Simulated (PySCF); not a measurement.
# H4PtS4 (-2): ligand-field states, part 2 of 3

PySCF 2.14.0. Atoms count from 0.

### 5 Ligand-field states: state-averaged CASSCF (angle to the S4 axis at 60°) in water

What the job is given:

```
{"job": {"kind": "lf", "basis": {"metal": "x2c-TZVPall", "ligand": "x2c-SVPall"}, "nevpt": true, "solvent": "water", "reuse": true}, "charge": -2, "metal": "Pt", "open_shell": "d8"}
Pt     0.000000     0.000000     0.000000
S      1.481941     1.481941     1.210000
H      0.701653     2.568415     1.335000
S     -1.481941    -1.481941     1.210000
H     -0.701653    -2.568415     1.335000
S     -1.481941     1.481941    -1.210000
H     -2.568415     0.701653    -1.335000
S      1.481941    -1.481941    -1.210000
H      2.568415    -0.701653    -1.335000
```

Method: state-averaged CASSCF of the metal d shell, SC-NEVPT2 on the averaged canonical orbitals, state-interaction spin-orbit coupling.

Log:

```text
basis functions 173, electrons 148, active (8e, 5o)
start from the orbitals of the previous structure
stage 1: DIIS on the effective Fock matrix, level shift 0.30
cycle   1  E = -20007.0935341041  dE = -2.001e+04  max|g| = 7.289e+01
cycle   2  E = -20009.2397622973  dE = -2.146e+00  max|g| = 4.419e-01
cycle   3  E = -20009.4504288839  dE = -2.107e-01  max|g| = 1.469e-01
cycle   4  E = -20009.4958790953  dE = -4.545e-02  max|g| = 7.993e-02
cycle   5  E = -20009.5065220066  dE = -1.064e-02  max|g| = 4.377e-02
cycle   6  E = -20009.5103060003  dE = -3.784e-03  max|g| = 2.465e-02
cycle   7  E = -20009.5114631926  dE = -1.157e-03  max|g| = 1.470e-02
cycle   8  E = -20009.5118992544  dE = -4.361e-04  max|g| = 9.379e-03
cycle   9  E = -20009.5120617857  dE = -1.625e-04  max|g| = 5.867e-03
cycle  10  E = -20009.5121061112  dE = -4.433e-05  max|g| = 3.522e-03
cycle  11  E = -20009.5121121427  dE = -6.032e-06  max|g| = 2.107e-03
cycle  12  E = -20009.5121159501  dE = -3.807e-06  max|g| = 1.250e-03
cycle  13  E = -20009.5121209683  dE = -5.018e-06  max|g| = 7.878e-04
cycle  14  E = -20009.5121232709  dE = -2.303e-06  max|g| = 6.879e-04
cycle  15  E = -20009.5121238685  dE = -5.976e-07  max|g| = 6.494e-04
cycle  16  E = -20009.5121245248  dE = -6.563e-07  max|g| = 4.702e-04
cycle  17  E = -20009.5121251405  dE = -6.157e-07  max|g| = 4.964e-04
cycle  18  E = -20009.5121258011  dE = -6.606e-07  max|g| = 4.277e-04
cycle  19  E = -20009.5121260166  dE = -2.155e-07  max|g| = 4.012e-04
cycle  20  E = -20009.5121263032  dE = -2.867e-07  max|g| = 3.424e-04
cycle  21  E = -20009.5121266101  dE = -3.069e-07  max|g| = 3.096e-04
cycle  22  E = -20009.5121268505  dE = -2.404e-07  max|g| = 2.768e-04
cycle  23  E = -20009.5121269507  dE = -1.002e-07  max|g| = 2.483e-04
cycle  24  E = -20009.5121269035  dE =  4.724e-08  max|g| = 2.474e-04
cycle  25  E = -20009.5121268138  dE =  8.965e-08  max|g| = 2.815e-04
cycle  26  E = -20009.5121267042  dE =  1.096e-07  max|g| = 3.597e-04
cycle  27  E = -20009.5121264603  dE =  2.439e-07  max|g| = 4.669e-04
cycle  28  E = -20009.5121259792  dE =  4.811e-07  max|g| = 6.141e-04
cycle  29  E = -20009.5121250283  dE =  9.509e-07  max|g| = 8.192e-04
cycle  30  E = -20009.5121231777  dE =  1.851e-06  max|g| = 1.108e-03
stage 2: quasi-Newton rotations from the point of smallest gradient
cycle  32  E = -20009.5121273793  dE = -4.759e-07  max|g| = 8.694e-05
cycle  33  E = -20009.5121274474  dE = -6.809e-08  max|g| = 7.087e-05
cycle  34  E = -20009.5121274514  dE = -3.980e-09  max|g| = 5.308e-05
cycle  35  E = -20009.5121274550  dE = -3.547e-09  max|g| = 4.898e-06
converged average energy = -20009.5121274550

 mult deg   label        CASSCF/cm-1   NEVPT2/cm-1
   1   1   1A                  0.0           0.0
   3   2   3E              -2876.3         845.2
   3   1   3B                574.0        6279.7
   1   2   1E               6398.5        8046.0
   3   1   3A               2598.3        8682.7
   1   1   1B               8689.5       12879.3
   1   1   1B              10309.6       14509.9
   1   1   1B              14758.3       18093.3
   3   2   3E               9770.8       18302.9
   3   1   3A              13226.6       19670.2
   1   1   1A              18262.5       21742.6
   3   2   3E              16544.3       23554.5
   1   1   1A              16804.5       23714.8
   1   2   1E              18845.3       24262.6
   3   1   3B              16297.1       27906.5
   1   2   1E              22871.1       31395.7
   1   1   1A              27420.5       34806.9
   1   1   1B              27432.9       37163.1
   1   1   1A              45151.4       51949.7

spin-orbit levels / cm-1
      0.00  x1  3E 0.62 1A 0.35
   1788.81  x1  3E 0.95
   2044.16  x2  3E 0.77 3B 0.17 3A 0.05
   2214.27  x1  3E 0.67 3B 0.29
   3045.11  x1  1A 0.53 3E 0.27 3A 0.15
   4337.41  x1  3E 0.85 1B 0.11
   7137.02  x2  1E 0.51 3B 0.36 3E 0.07
  10822.06  x2  3A 0.77 3E 0.08 3B 0.04
  10884.60  x1  3A 0.63 3E 0.23 1A 0.05
  12205.42  x1  3B 0.62 3E 0.20 1B 0.15
  13950.19  x1  1B 0.48 3E 0.36 1B 0.11
  14274.41  x2  3B 0.40 1E 0.34 3E 0.13
  16163.55  x1  1B 0.57 3E 0.24 3E 0.09
  19165.51  x1  1B 0.38 1B 0.27 3B 0.13
  21816.49  x1  3E 0.90 1A 0.04 3E 0.04
  21900.41  x2  3E 0.47 3A 0.26 3A 0.12
  22360.01  x1  3E 0.41 1A 0.18 3E 0.14
  23044.61  x1  3E 0.94 1B 0.04
  23394.25  x1  3A 0.81 1A 0.08 1A 0.04
  24096.53  x2  3A 0.57 3E 0.22 1E 0.09
  24293.19  x1  1A 0.31 3E 0.31 3E 0.22
  25774.71  x1  1B 0.49 3E 0.31 3B 0.15
  27261.43  x1  3E 0.89 1B 0.08
  27773.69  x1  1A 0.60 3E 0.31 3E 0.07
  27881.30  x2  3E 0.69 1E 0.17 3A 0.12
  28393.06  x2  1E 0.58 3E 0.18 3B 0.14
  28598.73  x1  3E 0.66 1B 0.21 1B 0.09
  28921.00  x1  3E 0.66 1A 0.34
  29205.51  x1  3E 0.43 1A 0.41 3A 0.07
  32284.79  x2  3B 0.39 1E 0.39 1E 0.14
```

It took 23 s on 1 thread of Arm Neoverse V2, shared host; peak memory 0.54 GiB.

Warnings kept with the result: strongly covalent, metal-shell active space is small for this complex.

In short:

| quantity | value |
| --- | --- |
| spin-orbit constant ζ | 3571 cm⁻¹ |

Powder susceptibility:

| T (K) | χT (cm³ K/mol) | μ(eff) |
| --- | --- | --- |
| 2 | 0.002 | 0.13 |
| 20 | 0.020 | 0.40 |
| 100 | 0.102 | 0.90 |
| 300 | 0.305 | 1.56 |

### 6 Ligand-field states: state-averaged CASSCF (angle to the S4 axis at 65°) in water

What the job is given:

```
{"job": {"kind": "lf", "basis": {"metal": "x2c-TZVPall", "ligand": "x2c-SVPall"}, "nevpt": true, "solvent": "water", "reuse": true}, "charge": -2, "metal": "Pt", "open_shell": "d8"}
Pt     0.000000     0.000000     0.000000
S      1.550872     1.550872     1.022736
H      0.777706     2.644467     1.128391
S     -1.550872    -1.550872     1.022736
H     -0.777706    -2.644467     1.128391
S     -1.550872     1.550872    -1.022736
H     -2.644467     0.777706    -1.128391
S      1.550872    -1.550872    -1.022736
H      2.644467    -0.777706    -1.128391
```

Level: state-averaged CASSCF of the metal d shell, SC-NEVPT2 on the averaged canonical orbitals, state-interaction spin-orbit coupling.

Log:

```text
basis functions 173, electrons 148, active (8e, 5o)
start from the orbitals of the previous structure
stage 1: DIIS on the effective Fock matrix, level shift 0.30
cycle   1  E = -20008.7446079470  dE = -2.001e+04  max|g| = 3.738e+01
cycle   2  E = -20009.4231119478  dE = -6.785e-01  max|g| = 2.433e-01
cycle   3  E = -20009.4888441016  dE = -6.573e-02  max|g| = 7.534e-02
cycle   4  E = -20009.5020917275  dE = -1.325e-02  max|g| = 3.993e-02
cycle   5  E = -20009.5050062337  dE = -2.915e-03  max|g| = 2.134e-02
cycle   6  E = -20009.5058728594  dE = -8.666e-04  max|g| = 1.152e-02
cycle   7  E = -20009.5061416889  dE = -2.688e-04  max|g| = 6.593e-03
cycle   8  E = -20009.5062402488  dE = -9.856e-05  max|g| = 3.973e-03
cycle   9  E = -20009.5062915396  dE = -5.129e-05  max|g| = 2.577e-03
cycle  10  E = -20009.5063032762  dE = -1.174e-05  max|g| = 1.589e-03
...
cycle  34  E = -20009.5063088496  dE =  1.124e-07  max|g| = 2.513e-04
cycle  35  E = -20009.5063086363  dE =  2.132e-07  max|g| = 3.314e-04
cycle  36  E = -20009.5063082389  dE =  3.975e-07  max|g| = 4.512e-04
cycle  37  E = -20009.5063075283  dE =  7.106e-07  max|g| = 6.133e-04
cycle  38  E = -20009.5063062510  dE =  1.277e-06  max|g| = 8.341e-04
cycle  39  E = -20009.5063038193  dE =  2.432e-06  max|g| = 1.161e-03
stage 2: quasi-Newton rotations from the point of smallest gradient
cycle  41  E = -20009.5063091055  dE = -7.196e-08  max|g| = 3.328e-05
cycle  42  E = -20009.5063091166  dE = -1.106e-08  max|g| = 1.936e-05
cycle  43  E = -20009.5063091168  dE = -2.219e-10  max|g| = 1.745e-05
cycle  44  E = -20009.5063091172  dE = -4.111e-10  max|g| = 1.964e-06
converged average energy = -20009.5063091172

 mult deg   label        CASSCF/cm-1   NEVPT2/cm-1
   1   1   1A                  0.0           0.0
   3   2   3E                797.8        5796.4
   3   1   3B               3572.3       10884.2
   1   2   1E               9802.9       12792.1
   1   1   1B              11569.8       17469.9
   3   1   3A               9047.5       17629.5
   3   1   3A              16554.9       23894.4
   1   1   1B              18218.9       24688.4
   1   1   1A              18850.4       26929.9
   3   2   3E              16604.8       27344.8
   1   1   1B              22077.6       27589.2
   1   1   1A              25690.9       31619.7
   3   2   3E              23460.6       32327.6
   1   2   1E              26575.4       34222.7
   3   1   3B              22347.9       35987.6
   1   2   1E              29596.6       39909.9
   1   1   1A              34469.5       44463.7
   1   1   1B              32992.3       44770.3
   1   1   1A              50949.2       59110.0

spin-orbit levels / cm-1
      0.00  x1  1A 0.82 3E 0.15
   5001.76  x1  3E 0.96
   5264.26  x1  3E 0.78 1A 0.12 3A 0.08
   5373.74  x2  3E 0.78 3B 0.18
   5575.12  x1  3E 0.65 3B 0.32
   7572.94  x1  3E 0.84 1B 0.13
  10192.39  x2  1E 0.50 3B 0.37 3E 0.07
  15702.35  x1  3B 0.66 3E 0.29 1B 0.04
  17176.31  x2  1E 0.38 3B 0.37 3A 0.11
  17965.39  x1  3A 0.68 3E 0.22 3A 0.04
  18517.42  x2  3A 0.69 3E 0.13 3E 0.07
  19121.66  x1  1B 0.69 3E 0.16 3E 0.10
  23526.28  x1  1B 0.65 3E 0.29
  24538.90  x1  1B 0.38 3E 0.35 3B 0.12
  25411.19  x2  3A 0.75 3E 0.08 3A 0.07
  25426.32  x1  3A 0.80 3A 0.06 1A 0.04
  27969.09  x1  1A 0.48 3E 0.46 3E 0.04
  30053.32  x1  3E 0.49 1A 0.19 3A 0.09
  30126.82  x2  3E 0.62 3B 0.14 3A 0.12
  30226.49  x1  3E 0.94 1B 0.04
  30725.30  x1  3E 0.50 1A 0.50
  31656.45  x1  3E 0.46 1A 0.23 3E 0.18
  33076.07  x1  1B 0.42 3E 0.21 3B 0.18
  34423.63  x1  3E 0.77 1B 0.15 3E 0.05
  34642.33  x2  3E 0.84 1E 0.08 3A 0.04
  35596.47  x1  3E 0.97
  36101.13  x2  1E 0.51 3B 0.25 3E 0.11
  36233.03  x1  3E 0.62 1B 0.26 1B 0.10
  36510.69  x1  1A 0.56 3E 0.33 1A 0.04
  39132.03  x2  1E 0.35 1E 0.31 3B 0.28
```

Wall time 27 s (1 thread of Arm Neoverse V2, shared host); peak memory 0.56 GiB.

Warnings kept with the result: strongly covalent, metal-shell active space is small for this complex.

In short:

| quantity | value |
| --- | --- |
| spin-orbit constant ζ | 3606 cm⁻¹ |

Powder susceptibility:

| T (K) | χT (cm³ K/mol) | μ(eff) |
| --- | --- | --- |
| 2 | 0.000 | 0.04 |
| 20 | 0.002 | 0.14 |
| 100 | 0.012 | 0.31 |
| 300 | 0.035 | 0.53 |

### 7 Ligand-field states: state-averaged CASSCF (angle to the S4 axis at 72°) in water

What the job is given:

```
{"job": {"kind": "lf", "basis": {"metal": "x2c-TZVPall", "ligand": "x2c-SVPall"}, "nevpt": true, "solvent": "water", "reuse": true}, "charge": -2, "metal": "Pt", "open_shell": "d8"}
Pt     0.000000     0.000000     0.000000
S      1.627446     1.627446     0.747821
H      0.862190     2.728952     0.825075
S     -1.627446    -1.627446     0.747821
H     -0.862190    -2.728952     0.825075
S     -1.627446     1.627446    -0.747821
H     -2.728952     0.862190    -0.825075
S      1.627446    -1.627446    -0.747821
H      2.728952    -0.862190    -0.825075
```

Level: state-averaged CASSCF of the metal d shell, SC-NEVPT2 on the averaged canonical orbitals, state-interaction spin-orbit coupling.

Log:

```text
basis functions 173, electrons 148, active (8e, 5o)
start from the orbitals of the previous structure
stage 1: DIIS on the effective Fock matrix, level shift 0.30
cycle   1  E = -20008.0468191201  dE = -2.001e+04  max|g| = 5.845e+01
cycle   2  E = -20009.3401184844  dE = -1.293e+00  max|g| = 3.181e-01
cycle   3  E = -20009.4614343663  dE = -1.213e-01  max|g| = 1.045e-01
cycle   4  E = -20009.4859842357  dE = -2.455e-02  max|g| = 5.406e-02
cycle   5  E = -20009.4913781582  dE = -5.394e-03  max|g| = 3.121e-02
cycle   6  E = -20009.4932447357  dE = -1.867e-03  max|g| = 1.760e-02
cycle   7  E = -20009.4938034989  dE = -5.588e-04  max|g| = 1.080e-02
cycle   8  E = -20009.4940034625  dE = -2.000e-04  max|g| = 7.044e-03
cycle   9  E = -20009.4941680689  dE = -1.646e-04  max|g| = 4.681e-03
cycle  10  E = -20009.4942008211  dE = -3.275e-05  max|g| = 2.935e-03
...
cycle  28  E = -20009.4942139482  dE =  6.037e-08  max|g| = 2.288e-04
cycle  29  E = -20009.4942137988  dE =  1.493e-07  max|g| = 2.540e-04
cycle  30  E = -20009.4942134803  dE =  3.186e-07  max|g| = 3.091e-04
cycle  31  E = -20009.4942128753  dE =  6.050e-07  max|g| = 4.956e-04
cycle  32  E = -20009.4942115938  dE =  1.281e-06  max|g| = 7.469e-04
cycle  33  E = -20009.4942090248  dE =  2.569e-06  max|g| = 1.098e-03
stage 2: quasi-Newton rotations from the point of smallest gradient
cycle  35  E = -20009.4942142297  dE = -1.626e-07  max|g| = 5.135e-05
cycle  36  E = -20009.4942142557  dE = -2.607e-08  max|g| = 9.185e-05
cycle  37  E = -20009.4942142655  dE = -9.772e-09  max|g| = 1.567e-05
cycle  38  E = -20009.4942142660  dE = -4.657e-10  max|g| = 3.729e-06
converged average energy = -20009.4942142660

 mult deg   label        CASSCF/cm-1   NEVPT2/cm-1
   1   1   1A                  0.0           0.0
   3   2   3E               6102.3       12756.3
   3   1   3B               8181.8       17843.7
   1   2   1E              14666.7       19461.3
   1   1   1B              15743.2       23994.6
   3   1   3A              15680.8       26334.1
   1   1   1A              22100.9       31611.2
   3   1   3A              24414.5       33831.2
   1   1   1B              29716.7       39127.5
   3   2   3E              26593.7       40240.4
   1   1   1B              33111.7       41381.5
   3   2   3E              33707.4       45078.9
   1   1   1A              36713.9       45792.4
   3   1   3B              31384.7       47883.6
   1   2   1E              38057.0       48787.0
   1   2   1E              39333.1       51892.3
   1   1   1B              41627.1       56096.5
   1   1   1A              44881.9       58684.8
   1   1   1A              59954.1       69770.6

spin-orbit levels / cm-1
      0.00  x1  1A 0.93 3E 0.04
  11249.49  x1  3E 0.96
  11292.69  x1  3E 0.90 3A 0.06 1A 0.03
  11767.96  x2  3E 0.79 3B 0.18
  12111.46  x1  3E 0.65 3B 0.33
  13935.49  x1  3E 0.84 1B 0.15
  16396.44  x2  1E 0.51 3B 0.38 3E 0.06
  22275.63  x1  3B 0.65 3E 0.33
  23817.94  x2  3B 0.42 1E 0.42 3E 0.12
  26164.00  x1  1B 0.80 3E 0.14 3E 0.04
  27470.64  x1  3A 0.79 3E 0.11 3E 0.03
  27695.58  x2  3A 0.89 3E 0.04
  33127.20  x1  1A 0.44 3A 0.41 3E 0.07
  33241.81  x1  1A 0.50 3A 0.36 3E 0.07
  33618.05  x2  3A 0.76 3E 0.11 3A 0.04
  36164.62  x1  3E 0.49 1B 0.34 3B 0.11
  36301.93  x1  1B 0.62 3E 0.35
  41671.85  x1  3E 0.93 1A 0.04
  41940.44  x2  3E 0.64 3B 0.17 3A 0.14
  42346.47  x1  3E 0.95
  42560.56  x1  3E 0.67 3A 0.15 1A 0.07
  43835.80  x1  3E 0.68 1A 0.22 1A 0.04
  45179.70  x1  3E 0.35 1B 0.29 3B 0.20
  46609.76  x2  3E 0.86 1E 0.06 3A 0.04
  46976.57  x1  3E 0.59 1B 0.33 3E 0.05
  47774.82  x1  3E 0.96 3E 0.03
  48529.97  x2  3B 0.45 1E 0.17 1E 0.15
  49319.42  x1  3E 0.55 1B 0.32 1B 0.11
  49449.53  x1  1A 0.69 3E 0.21 3A 0.03
  51667.52  x2  1E 0.65 1E 0.26 3B 0.06
```

Run time: 25 s. Hardware: 1 thread of Arm Neoverse V2, shared host; peak memory 0.55 GiB.

Warnings kept with the result: strongly covalent, metal-shell active space is small for this complex.

In short:

| quantity | value |
| --- | --- |
| spin-orbit constant ζ | 3673 cm⁻¹ |

Powder susceptibility:

| T (K) | χT (cm³ K/mol) | μ(eff) |
| --- | --- | --- |
| 2 | 0.000 | 0.02 |
| 20 | 0.001 | 0.08 |
| 100 | 0.004 | 0.17 |
| 300 | 0.011 | 0.30 |

(Continued in part 3 of 3.)
